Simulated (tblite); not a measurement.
# CH5ClNNbO (SMILES [CH3][Nb](=[NH])([OH])[Cl]), step by step

Aim: a geometry optimisation (GFN1-xTB), then vibrational wavenumbers, then energy and one-electron properties, then the charge distribution (GFN1-xTB) of CH5ClNNbO. Input form: a Python script.

The results are computed with tblite 0.8.0.

4 further runs of the same task are left out: 1 that didn't finish, 3 set aside as unsound or not needed.

## 1. The system as given

CH5ClNNbO: 10 atoms, total charge 0, spin state singlet. As SMILES, `[CH3][Nb](=[NH])([OH])[Cl]`. Geometry: relaxed at PBE0-D4/def2-TZVP. This is one conformer, not always the lowest. The run starts from this shape.

Bond lengths: C1–Nb2 2.144 Å, Nb2–N3 1.736 Å, Nb2–O4 1.899 Å, Nb2–Cl5 2.313 Å, C1–H6 1.092 Å, C1–H7 1.095 Å, C1–H8 1.096 Å, N3–H9 1.009 Å, O4–H10 0.959 Å. Some angles: C1–Nb2–N3 102.7°, C1–Nb2–O4 107.2°, C1–Nb2–Cl5 108.5°, N3–Nb2–O4 107.7°, N3–Nb2–Cl5 112.2°, O4–Nb2–Cl5 117.4°, Nb2–C1–H6 112.1°, Nb2–C1–H7 108.8°, Nb2–C1–H8 109.8°, Nb2–N3–H9 175.0°.

## 2. A structure relaxation at GFN1-xTB (run 1)

Contents of script.py:

```python
# GFN1-xTB geometry optimisation
import json
import numpy as np
from tblite.interface import Calculator
from scipy.optimize import minimize

symbols = ["C", "Nb", "N", "O", "Cl", "H", "H", "H", "H", "H"]
numbers = np.array([6, 41, 7, 8, 17, 1, 1, 1, 1, 1])
positions = np.array([  # bohr
    [-2.613113, -0.510415, -0.858125],
    [1.025743, 0.698254, 0.451267],
    [1.488726, -1.159158, 3.116158],
    [3.428530, -0.312750, -2.014637],
    [0.810315, 4.955240, 1.419562],
    [-2.676608, -2.544894, -1.202244],
    [-4.024928, -0.058959, 0.585815],
    [-3.098773, 0.490951, -2.605365],
    [1.919395, -2.194728, 4.657419],
    [3.897560, 0.539517, -3.544748],
])

xtb = Calculator("GFN1-xTB", numbers, positions, charge=0, uhf=0)
xtb.set("verbosity", 0)
xtb.set("accuracy", 0.1)
last, frames, energies, grads = [None], [], [], []

def fun(x):
    xtb.update(x.reshape(-1, 3))
    last[0] = xtb.singlepoint(last[0])
    return float(last[0].get('energy')), last[0].get('gradient').ravel()

def show(x):
    e, g = fun(x)
    frames.append(x.reshape(-1, 3).tolist())
    energies.append(e)
    grads.append(g.reshape(-1, 3).tolist())
    print(f"{len(energies) - 1:4d} {e:16.9f} {np.abs(g).max():12.3e} {np.linalg.norm(g):12.3e}")

print("step      energy/Eh       max grad     grad norm")
show(positions.ravel())
opt = minimize(fun, positions.ravel(), jac=True, method="BFGS", callback=show, options={"gtol": 0.0001, "maxiter": 500})
print("converged:", opt.success, "-", opt.message)
fun(opt.x)
res = last[0]
final = opt.x.reshape(-1, 3)
print("final geometry (angstrom)")
for s, p in zip(symbols, final * 0.529177210903):
    print(f"{s:<2} {p[0]:12.6f} {p[1]:12.6f} {p[2]:12.6f}")
print(f"Total energy: {res.get('energy') * 627.5095:.8f} kcal/mol")
eps = np.atleast_2d(res.get("orbital-energies")) * 27.211386
occ = np.atleast_2d(res.get("orbital-occupations"))
filled = occ.sum(axis=0) if eps.shape[0] == 1 else occ[0]
homo = np.nonzero(filled > 0.5)[0].max()
print(f"HOMO {eps[0, homo]:.4f} eV")
if homo + 1 < eps.shape[1]:
    print(f"LUMO {eps[0, homo + 1]:.4f} eV, gap {eps[0, homo + 1] - eps[0, homo]:.4f} eV")
mu = res.get("dipole") * 2.541746
print(f"dipole: {np.linalg.norm(mu):.4f} D, components " + " ".join(f"{c:.4f}" for c in mu))
q = res.get("charges")
print("Charges:", " ".join(f"{s}{i + 1}={c:+.4f}" for i, (s, c) in enumerate(zip(symbols, q))))
out = {k: np.asarray(res.get(k)).tolist() for k in ("energy", "gradient", "charges", "dipole", "orbital-energies", "orbital-occupations")}
out.update(symbols=symbols, positions=(positions * 0.529177210903).tolist(), final=final.tolist(), frames=frames, step_energies=energies, grads=grads, success=bool(opt.success))
json.dump(out, open("results.json", "w"))
```

Run with:

```console
$ python script.py
```

Output:

```text
step      energy/Eh       max grad     grad norm
   0    -18.885446961    2.602e-02    4.791e-02
   1    -18.887094492    1.726e-02    3.031e-02
   2    -18.888464696    7.874e-03    2.029e-02
   3    -18.888832888    8.971e-03    1.496e-02
   4    -18.889143109    4.466e-03    9.971e-03
   5    -18.889271132    3.706e-03    8.210e-03
   6    -18.889370342    3.081e-03    7.400e-03
   7    -18.889465828    3.472e-03    8.427e-03
   8    -18.889617363    4.267e-03    1.085e-02
   9    -18.889845197    5.923e-03    1.470e-02
  10    -18.890152019    7.974e-03    1.908e-02
  11    -18.890616938    1.123e-02    2.385e-02
  12    -18.891278333    1.115e-02    2.448e-02
  13    -18.891992340    9.239e-03    1.845e-02
  14    -18.892269860    6.133e-03    1.434e-02
  15    -18.892493158    4.595e-03    9.879e-03
[... 63 lines of this table left out ...]
  79    -18.896313349    1.245e-04    3.154e-04
  80    -18.896313607    1.252e-04    3.399e-04
  81    -18.896314059    1.691e-04    3.988e-04
  82    -18.896314826    2.132e-04    4.812e-04
  83    -18.896315984    2.356e-04    5.487e-04
  84    -18.896316871    2.013e-04    4.641e-04
  85    -18.896317242    1.190e-04    2.748e-04
  86    -18.896317380    6.820e-05    1.615e-04
converged: True - Optimization terminated successfully.
final geometry (angstrom)
C     -1.362694    -0.232441    -0.429027
Nb     0.563705     0.515269     0.198618
N      0.834507    -0.557539     1.556839
O      1.588019     0.160227    -1.229969
Cl     0.136571     2.613255     0.923605
H     -1.342397    -1.299552    -0.648332
H     -2.104261    -0.043501     0.348369
H     -1.637037     0.316097    -1.333501
H      1.113576    -1.204810     2.285766
H      2.293012    -0.318305    -1.669669
Total energy: -11857.61867126 kcal/mol
HOMO -11.0363 eV
LUMO -8.7626 eV, gap 2.2737 eV
dipole: 4.2067 D, components 1.9581 -3.1166 -2.0368
Charges: C1=-0.2431 Nb2=+1.1571 N3=-0.5480 O4=-0.6761 Cl5=-0.4141 H6=+0.0427 H7=+0.0448 H8=+0.0441 H9=+0.2382 H10=+0.3544
```

Wall time 1.1 s (1 thread of Arm Neoverse V1, shared host).

The path in brief:

| step | energy from the first frame kept (eV) | largest force (eV/Å) |
| --- | --- | --- |
| 0 | 0.0000 | 1.8955 |
| 4 | -0.1006 | 0.2667 |
| 8 | -0.1135 | 0.2990 |
| 12 | -0.1587 | 0.7443 |
| 16 | -0.1940 | 0.2416 |
| 20 | -0.2149 | 0.5185 |
| 24 | -0.2405 | 0.1920 |
| 28 | -0.2546 | 0.1849 |
| 32 | -0.2683 | 0.1853 |
| 36 | -0.2800 | 0.1905 |
| 40 | -0.2881 | 0.1380 |
| 44 | -0.2901 | 0.1035 |
| 48 | -0.2914 | 0.0466 |
| 52 | -0.2934 | 0.0617 |
| 56 | -0.2946 | 0.0442 |
| 60 | -0.2950 | 0.0336 |
| 64 | -0.2954 | 0.0243 |
| 68 | -0.2955 | 0.0085 |
| 72 | -0.2955 | 0.0197 |
| 76 | -0.2957 | 0.0182 |
| 80 | -0.2957 | 0.0071 |
| 84 | -0.2958 | 0.0120 |
| 86 | -0.2958 | 0.0037 |

After the run. Bond lengths: C1–Nb2 2.160 Å, Nb2–N3 1.752 Å, Nb2–O4 1.793 Å, Nb2–Cl5 2.260 Å, C1–H6 1.090 Å, C1–H7 1.091 Å, C1–H8 1.093 Å, N3–H9 1.014 Å, O4–H10 0.959 Å. Some angles: C1–Nb2–N3 98.7°, C1–Nb2–O4 102.1°, C1–Nb2–Cl5 104.2°, N3–Nb2–O4 114.1°, N3–Nb2–Cl5 110.4°, O4–Nb2–Cl5 123.2°, Nb2–C1–H6 112.4°, Nb2–C1–H7 109.8°, Nb2–C1–H8 106.9°, Nb2–N3–H9 172.2°.

## 3. Vibrational wavenumbers at GFN1-xTB (run 2)

Contents of geom.xyz:

```xyz
10
start geometry
C     -1.362694    -0.232441    -0.429027
Nb     0.563705     0.515269     0.198618
N      0.834507    -0.557539     1.556839
O      1.588019     0.160227    -1.229969
Cl     0.136571     2.613255     0.923605
H     -1.342397    -1.299552    -0.648332
H     -2.104261    -0.043501     0.348369
H     -1.637037     0.316097    -1.333501
H      1.113576    -1.204810     2.285766
H      2.293012    -0.318305    -1.669669
```

Contents of job.py:

```python
import json
import numpy as np
from tblite.interface import Calculator
from tblite.interface import symbols_to_numbers
from ase.data import atomic_masses

symbols = list(map(str, np.loadtxt("geom.xyz", skiprows=2, usecols=0, dtype=str, ndmin=1)))
numbers = np.array(symbols_to_numbers(symbols))
positions = np.loadtxt("geom.xyz", skiprows=2, usecols=(1, 2, 3), ndmin=2) / 0.5291772

calc = Calculator("GFN1-xTB", numbers, positions, charge=0, uhf=0)
calc.set("verbosity", 0)
calc.set("accuracy", 0.01)
wfn = calc.singlepoint()
h = 0.005  # bohr
n = positions.size
H, D = np.zeros((n, n)), np.zeros((n, 3))
for a in range(n):
    g, d = [], []
    for sign in (1, -1):
        x = positions.ravel().copy()
        x[a] += sign * h
        calc.update(x.reshape(-1, 3))
        y = calc.singlepoint()
        g.append(y.get('gradient').ravel())
        d.append(y.get('dipole'))
    H[a], D[a] = (g[0] - g[1]) / (2 * h), (d[0] - d[1]) / (2 * h)
mass = np.repeat(atomic_masses[numbers], 3)
H = (H + H.T) / 2 / np.sqrt(np.outer(mass, mass))
# project out translations and rotations
com = positions - atomic_masses[numbers] @ positions / atomic_masses[numbers].sum()
T = [np.tile(v, len(numbers)) for v in np.eye(3)] + [np.cross(com, v).ravel() for v in np.eye(3)]
U, sv, _ = np.linalg.svd((np.array(T) * np.sqrt(mass)).T)
Q = U[:, (sv > 1e-3 * sv.max()).sum():]
w, V = np.linalg.eigh(Q.T @ H @ Q)
freq = np.sign(w) * np.sqrt(np.abs(w)) * 5140.487
inten = (((Q @ V).T / np.sqrt(mass)) @ D) ** 2
inten = inten.sum(axis=1) * 974.88
print(f"E = {wfn.get('energy'):.8f} Eh, max gradient {np.abs(wfn.get('gradient')).max():.2e} Eh/bohr")
print("mode   frequency/cm^-1   IR/(km/mol)")
for i, (v, s) in enumerate(zip(freq, inten), 1):
    print(f"{i:4d} {v:14.2f} {s:14.3f}")
zpe = freq[freq > 0].sum() / 2 / 219474.63
print(f"imaginary modes: {(freq < -10).sum()}, zero-point energy {zpe:.6f} Eh = {zpe * 2625.4996:.4f} kJ/mol")
out = {k: np.asarray(wfn.get(k)).tolist() for k in ("energy", "gradient", "charges", "dipole", "orbital-energies", "orbital-occupations")}
out.update(symbols=symbols, positions=(positions * 0.529177210903).tolist(), frequencies=freq.tolist(), intensities=inten.tolist(), zpe=zpe)
json.dump(out, open("results.json", "w"))
```

Run with:

```console
$ python job.py
```

Output:

```text
E = -18.89631738 Eh, max gradient 6.83e-05 Eh/bohr
mode   frequency/cm^-1   IR/(km/mol)
   1          94.43          3.779
   2          98.14          0.798
   3         115.90          3.981
   4         133.34          2.884
   5         150.22         27.078
   6         167.29          1.950
   7         314.05        231.991
   8         350.98         95.829
   9         406.77        169.375
  10         440.62         84.228
  11         501.61        211.218
  12         531.92        213.889
  13         546.44         39.263
  14         618.02         82.771
  15         642.39        114.683
  16         975.21         44.395
  17        1162.67         21.883
  18        1436.19         12.583
  19        1443.64         10.690
  20        2987.50         21.070
  21        3039.06         18.737
  22        3056.98         18.922
  23        3410.99          2.860
  24        3701.17         78.686
imaginary modes: 0, zero-point energy 0.059974 Eh = 157.4616 kJ/mol
```

Wall time 0.54 s (1 thread of Arm Neoverse V1, shared host).

## 4. Energy and one-electron properties at GFN1-xTB (run 3)

Contents of start.xyz:

```xyz
10

C     -1.362694    -0.232441    -0.429027
Nb     0.563705     0.515269     0.198618
N      0.834507    -0.557539     1.556839
O      1.588019     0.160227    -1.229969
Cl     0.136571     2.613255     0.923605
H     -1.342397    -1.299552    -0.648332
H     -2.104261    -0.043501     0.348369
H     -1.637037     0.316097    -1.333501
H      1.113576    -1.204810     2.285766
H      2.293012    -0.318305    -1.669669
```

Contents of job.py:

```python
# GFN1-xTB single point with population analysis
import json
import numpy as np
from tblite.interface import Calculator
from tblite.interface import symbols_to_numbers

symbols = list(map(str, np.loadtxt("start.xyz", skiprows=2, usecols=0, dtype=str, ndmin=1)))
numbers = np.array(symbols_to_numbers(symbols))
positions = np.loadtxt("start.xyz", skiprows=2, usecols=(1, 2, 3), ndmin=2) / 0.5291772

calculator = Calculator("GFN1-xTB", numbers, positions, charge=0, uhf=0)
calculator.set("verbosity", 0)
calculator.add("bond-orders")
calculator.add("molecular-multipoles")
res = calculator.singlepoint()

thr = 0.2
print(f"Total energy: {res.get('energy') * 27.211386:.8f} eV")
eps = np.atleast_2d(res.get("orbital-energies")) * 27.211386
occ = np.atleast_2d(res.get("orbital-occupations"))
filled = occ.sum(axis=0) if eps.shape[0] == 1 else occ[0]
homo = np.nonzero(filled > 0.5)[0].max()
print("  MO   occupation   energy/eV")
for i in range(max(0, homo - 4), min(eps.shape[1], homo + 5)):
    print(f"{i + 1:4d} {filled[i]:10.4f} {eps[0, i]:12.4f}")
mu = res.get("dipole") * 2.541746
print(f"Dipole moment: {np.linalg.norm(mu):.4f} D, components " + " ".join(f"{c:.4f}" for c in mu))
q = res.get("charges")
print("atom     charge    atomic energy/Eh")
for i, (s, e) in enumerate(zip(symbols, res.get("energies"))):
    print(f"{s:<2}{i + 1:<3} {q[i]:9.4f} {e:14.6f}")
bo = res.get("bond-orders")
bo = bo[..., 0] if bo.ndim == 3 else bo
print("Bond orders above {}:".format(thr))
for i in range(len(symbols)):
    for k in range(i):
        if bo[i, k] > thr:
            print(f"  {symbols[k]}{k + 1}-{symbols[i]}{i + 1}  {bo[i, k]:.3f}")
print("traceless quadrupole (xx xy yy xz yz zz, e bohr^2):", np.round(res.get("quadrupole"), 4))
out = {k: np.asarray(res.get(k)).tolist() for k in ("energy", "gradient", "charges", "dipole", "orbital-energies", "orbital-occupations", "bond-orders", "energies", "quadrupole")}
out.update(symbols=symbols, positions=(positions * 0.529177210903).tolist())
json.dump(out, open("results.json", "w"))
```

Run with:

```console
$ python job.py
```

Output:

```text
Total energy: -514.19498621 eV
  MO   occupation   energy/eV
  12     2.0000     -12.5091
  13     2.0000     -12.4643
  14     2.0000     -11.2919
  15     2.0000     -11.1851
  16     2.0000     -11.0362
  17     0.0000      -8.7625
  18     0.0000      -8.1294
  19     0.0000      -7.1906
  20     0.0000      -6.6631
Dipole moment: 4.2066 D, components 1.9581 -3.1166 -2.0367
atom     charge    atomic energy/Eh
C 1     -0.2431      -2.161892
Nb2      1.1571      -1.894333
N 3     -0.5480      -3.225008
O 4     -0.6762      -4.812382
Cl5     -0.4141      -4.365338
H 6      0.0427      -0.512324
H 7      0.0448      -0.511555
H 8      0.0441      -0.511867
H 9      0.2382      -0.463576
H 10     0.3544      -0.438042
Bond orders above 0.2:
  C1-Nb2  1.002
  Nb2-N3  2.276
  Nb2-O4  1.107
  Nb2-Cl5  0.940
  C1-H6  0.958
  C1-H7  0.953
  C1-H8  0.947
  N3-H9  0.856
  O4-H10  0.831
traceless quadrupole (xx xy yy xz yz zz, e bohr^2): [  7.4991  -4.1669  -9.7937  -2.8599 -12.1634   2.2946]
```

It took 0.14 s on 1 thread of Arm Neoverse V1, shared host.

Atomic charges (e):

| atom | Mulliken |
| --- | --- |
| C1 | -0.243 |
| Nb2 | +1.157 |
| N3 | -0.548 |
| O4 | -0.676 |
| Cl5 | -0.414 |
| H6 | +0.043 |
| H7 | +0.045 |
| H8 | +0.044 |
| H9 | +0.238 |
| H10 | +0.354 |

## 5. Energy and one-electron properties at GFN1-xTB (run 4)

Edit geom.xyz of step 3 so:

```diff
@@ -1,3 +1,3 @@
 10
-start geometry
+
 C     -1.362694    -0.232441    -0.429027
```

Contents of run.py:

```python
# GFN1-xTB spin-state energies
import json
import numpy as np
from tblite.interface import Calculator
from tblite.interface import symbols_to_numbers

symbols = list(map(str, np.loadtxt("geom.xyz", skiprows=2, usecols=0, dtype=str, ndmin=1)))
numbers = np.array(symbols_to_numbers(symbols))
positions = np.loadtxt("geom.xyz", skiprows=2, usecols=(1, 2, 3), ndmin=2) / 0.529177210903

def run(charge, uhf):
    calculator = Calculator("GFN1-xTB", numbers, positions, charge=charge, uhf=uhf)
    calculator.set("verbosity", 0)
    calculator.add("spin-polarization", 1.0)
    return calculator.singlepoint()

states = [[0, 0], [0, 2], [0, 4], [0, 6]]  # charge, unpaired electrons
runs = [run(q, n) for q, n in states]
e = np.array([x.get('energy') for x in runs])
for (q, n), x in zip(states, e):
    print(f"charge {q:+d}, {n} unpaired: E = {x:.8f} Eh, relative {(x - e[0]) * 2625.4996:.4f} kJ/mol")
out = {k: np.asarray(runs[0].get(k)).tolist() for k in ("energy", "gradient", "charges", "dipole", "orbital-energies", "orbital-occupations")}
out.update(symbols=symbols, positions=(positions * 0.529177210903).tolist(), state_energies=e.tolist(), state_charges=[x.get("charges").tolist() for x in runs])
json.dump(out, open("results.json", "w"))
```

Run with:

```console
$ python run.py
```

Output:

```text
charge +0, 0 unpaired: E = -18.89631738 Eh, relative 0.0000 kJ/mol
charge +0, 2 unpaired: E = -18.81588249 Eh, relative 211.1818 kJ/mol
charge +0, 4 unpaired: E = -18.71859661 Eh, relative 466.6058 kJ/mol
charge +0, 6 unpaired: E = -18.57155383 Eh, relative 852.6666 kJ/mol
```

Run time: 0.18 s. Hardware: 1 thread of Arm Neoverse V1, shared host.

Atomic charges (e):

| atom | Mulliken |
| --- | --- |
| C1 | -0.243 |
| Nb2 | +1.157 |
| N3 | -0.548 |
| O4 | -0.676 |
| Cl5 | -0.414 |
| H6 | +0.043 |
| H7 | +0.045 |
| H8 | +0.044 |
| H9 | +0.238 |
| H10 | +0.354 |

## 6. Outcome

```
                                    quantity         value
    run 1, GFN1-xTB: total energy at the end  -18.89632 Eh
              run 1, GFN1-xTB: dipole moment        4.21 D
                run 1, GFN1-xTB: HOMO energy     -11.04 eV
                run 1, GFN1-xTB: LUMO energy      -8.76 eV
              run 1, GFN1-xTB: HOMO–LUMO gap       2.27 eV
   run 2, GFN1-xTB: largest force on an atom    0.004 eV/Å
 run 2, GFN1-xTB: lowest harmonic wavenumber       94 cm⁻¹
run 2, GFN1-xTB: highest harmonic wavenumber     3701 cm⁻¹
          run 2, GFN1-xTB: zero-point energy  157.5 kJ/mol
```

**Reading.** The optimisation (run 1, GFN1-xTB) took 86 steps and changed the energy by -0.296 eV. Mulliken charges (run 1, GFN1-xTB) run from -0.68 on O4 to +1.16 on Nb2. All 24 modes (run 2, GFN1-xTB) are real, so the shape is a minimum at this level.
